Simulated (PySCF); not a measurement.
**MP2/ma-def2-SVP run of CuNH2 (SMILES [NH2][Cu])**

What is the vertical singlet–triplet gap of CuNH2 at MP2/ma-def2-SVP? The job is set up through a Python script.

The results are computed with PySCF 2.14.0.

## (1) The molecule

The species is CuNH2 (4 atoms), meant as a singlet with charge 0. As SMILES, `[NH2][Cu]`. The coordinates come from a PBE0-D4/def2-TZVP relaxation.

Bond lengths: N1–Cu2 1.830 Å, N1–H3 1.019 Å, N1–H4 1.019 Å. Angles: Cu2–N1–H3 107.0°, Cu2–N1–H4 107.0°, H3–N1–H4 104.5°.

## (2) The energy at MP2/ma-def2-SVP

File job.py:

```python
from pyscf import gto, mp

mol = gto.Mole()
mol.atom = [
    ('N', (-0.277300, 0.250900, 0.117500)),
    ('Cu', (1.383600, -0.301600, 0.652600)),
    ('H', (-0.862400, -0.581500, 0.055500)),
    ('H', (-0.188400, 0.571900, -0.845900)),
]
mol.max_memory = 1860
mol.basis = 'ma-def2-svp'
mol.charge = 0
mol.verbose = 4
mol.spin = 0
mol.build()

hf = mol.RHF()
hf.conv_tol = 1e-10
hf.kernel()
if not hf.converged:
    hf = hf.newton().run(hf.mo_coeff, hf.mo_occ)

pt = mp.MP2(hf, frozen=6).run()
energy = pt.e_tot
print('E(%s) = %.9f' % ('MP2', energy))
```

Run with:

```console
$ OMP_NUM_THREADS=1 python job.py
```

The log of the run:

```text
PySCF version 2.14.0

[INPUT] num. atoms = 4
[INPUT] num. electrons = 38
[INPUT] charge = 0
[INPUT] spin (= nelec alpha-beta = 2S) = 0
[INPUT] symmetry False subgroup None
[INPUT] Mole.unit = angstrom
[INPUT] Symbol           X                Y                Z      unit          X                Y                Z       unit  Magmom
[INPUT]  1 N     -0.277300000000   0.250900000000   0.117500000000 AA   -0.524021054342   0.474132284653   0.222042819636 Bohr   0.0
[INPUT]  2 Cu     1.383600000000  -0.301600000000   0.652600000000 AA    2.614625065948  -0.569941399169   1.233235268891 Bohr   0.0
[INPUT]  3 H     -0.862400000000  -0.581500000000   0.055500000000 AA   -1.629699809825  -1.098875741435   0.104879799913 Bohr   0.0
[INPUT]  4 H     -0.188400000000   0.571900000000  -0.845900000000 AA   -0.356024401868   1.080734370639  -1.598519328770 Bohr   0.0

[... 50 lines left out ...]
converged SCF energy = -1694.22817318266
[... 1 line left out ...]
******** <class 'pyscf.mp.mp2.RMP2'> ********
nocc = 13, nmo = 44
frozen orbitals 6
E(RMP2) = -1694.64932205134  E_corr = -0.421148868680935
E(SCS-RMP2) = -1694.6186852482  E_corr = -0.390512065548923
E_corr(same-spin) = -0.132538357924844
E_corr(oppo-spin) = -0.28861051075609
E(MP2) = -1694.649322051
```

Run time: 0.85 s. Hardware: 1 thread of Intel Xeon Platinum 8488C (Sapphire Rapids), shared host; peak memory 0.13 GiB.

## (3) The triplet, same level

File input.py:

```python
from pyscf import gto, mp

molecule = gto.M(
    atom='N -0.277300 0.250900 0.117500; Cu 1.383600 -0.301600 0.652600; H -0.862400 -0.581500 0.055500; H -0.188400 0.571900 -0.845900',
    verbose=4,
    basis='ma-def2-svp',
    spin=2,
    charge=0,
    max_memory=1860,
)

hf = molecule.UHF()
hf.conv_tol = 1e-10
hf.kernel()
if not hf.converged:
    hf = hf.newton().run(hf.mo_coeff, hf.mo_occ)

pt = mp.MP2(hf, frozen=6).run()
energy = pt.e_tot
print('E = %.10f Eh' % energy)
```

Run with:

```console
$ OMP_NUM_THREADS=1 python input.py
```

The log of the run:

```text
PySCF version 2.14.0

[INPUT] num. atoms = 4
[INPUT] num. electrons = 38
[INPUT] charge = 0
[INPUT] spin (= nelec alpha-beta = 2S) = 2
[INPUT] symmetry False subgroup None
[INPUT] Mole.unit = angstrom
[INPUT] Symbol           X                Y                Z      unit          X                Y                Z       unit  Magmom
[INPUT]  1 N     -0.277300000000   0.250900000000   0.117500000000 AA   -0.524021054342   0.474132284653   0.222042819636 Bohr   0.0
[INPUT]  2 Cu     1.383600000000  -0.301600000000   0.652600000000 AA    2.614625065948  -0.569941399169   1.233235268891 Bohr   0.0
[INPUT]  3 H     -0.862400000000  -0.581500000000   0.055500000000 AA   -1.629699809825  -1.098875741435   0.104879799913 Bohr   0.0
[INPUT]  4 H     -0.188400000000   0.571900000000  -0.845900000000 AA   -0.356024401868   1.080734370639  -1.598519328770 Bohr   0.0

[... 27 lines left out ...]
WARN: HOMO -0.0434655235118426 >= LUMO -0.260079251929117
[... 82 lines left out ...]
converged SCF energy = -1694.17491263594  <S^2> = 2.0177244  2S+1 = 3.0117931
[... 1 line left out ...]
******** <class 'pyscf.mp.ump2.UMP2'> ********
nocc = (np.int64(14), np.int64(12)), nmo = (44, 44)
frozen orbitals 6
E(UMP2) = -1694.55713676116  E_corr = -0.382224125220184
E(SCS-UMP2) = -1694.52698561511  E_corr = -0.352072979168408
E_corr(same-spin) = -0.1229953512644
E_corr(oppo-spin) = -0.259228773955785
E = -1694.5571367612 Eh
```

It took 1.4 s on 1 thread of Intel Xeon Platinum 8488C (Sapphire Rapids), shared host; peak memory 0.13 GiB.

## (4) Summary of results

Level: MP2/ma-def2-SVP, 6 core orbitals frozen.

```
                                                           quantity           value
                                              singlet: total energy  -1694.64932 Eh
                      singlet: dipole moment (Hartree–Fock density)          5.16 D
                       singlet: HOMO energy (Hartree–Fock orbitals)        -8.56 eV
                       singlet: LUMO energy (Hartree–Fock orbitals)        -0.07 eV
                     singlet: HOMO–LUMO gap (Hartree–Fock orbitals)         8.49 eV
               singlet: correlation energy (6 core orbitals frozen)      -421.1 mEh
                                              triplet: total energy  -1694.55714 Eh
                      triplet: dipole moment (Hartree–Fock density)          4.70 D
triplet: HOMO energy (Hartree–Fock orbitals) (highest over α and β)        -5.16 eV
 triplet: LUMO energy (Hartree–Fock orbitals) (lowest over α and β)         0.08 eV
               triplet: correlation energy (6 core orbitals frozen)      -382.2 mEh
                         triplet: ⟨S²⟩ of the reference determinant           2.018
                   vertical energy of the triplet above the singlet        2.508 eV
```

In words: At this shape the triplet lies 2.51 eV (242 kJ/mol) above the singlet. Mulliken charges (singlet) of the mean-field density run from -1.10 on N1 to +0.40 on Cu2; they depend strongly on the basis.
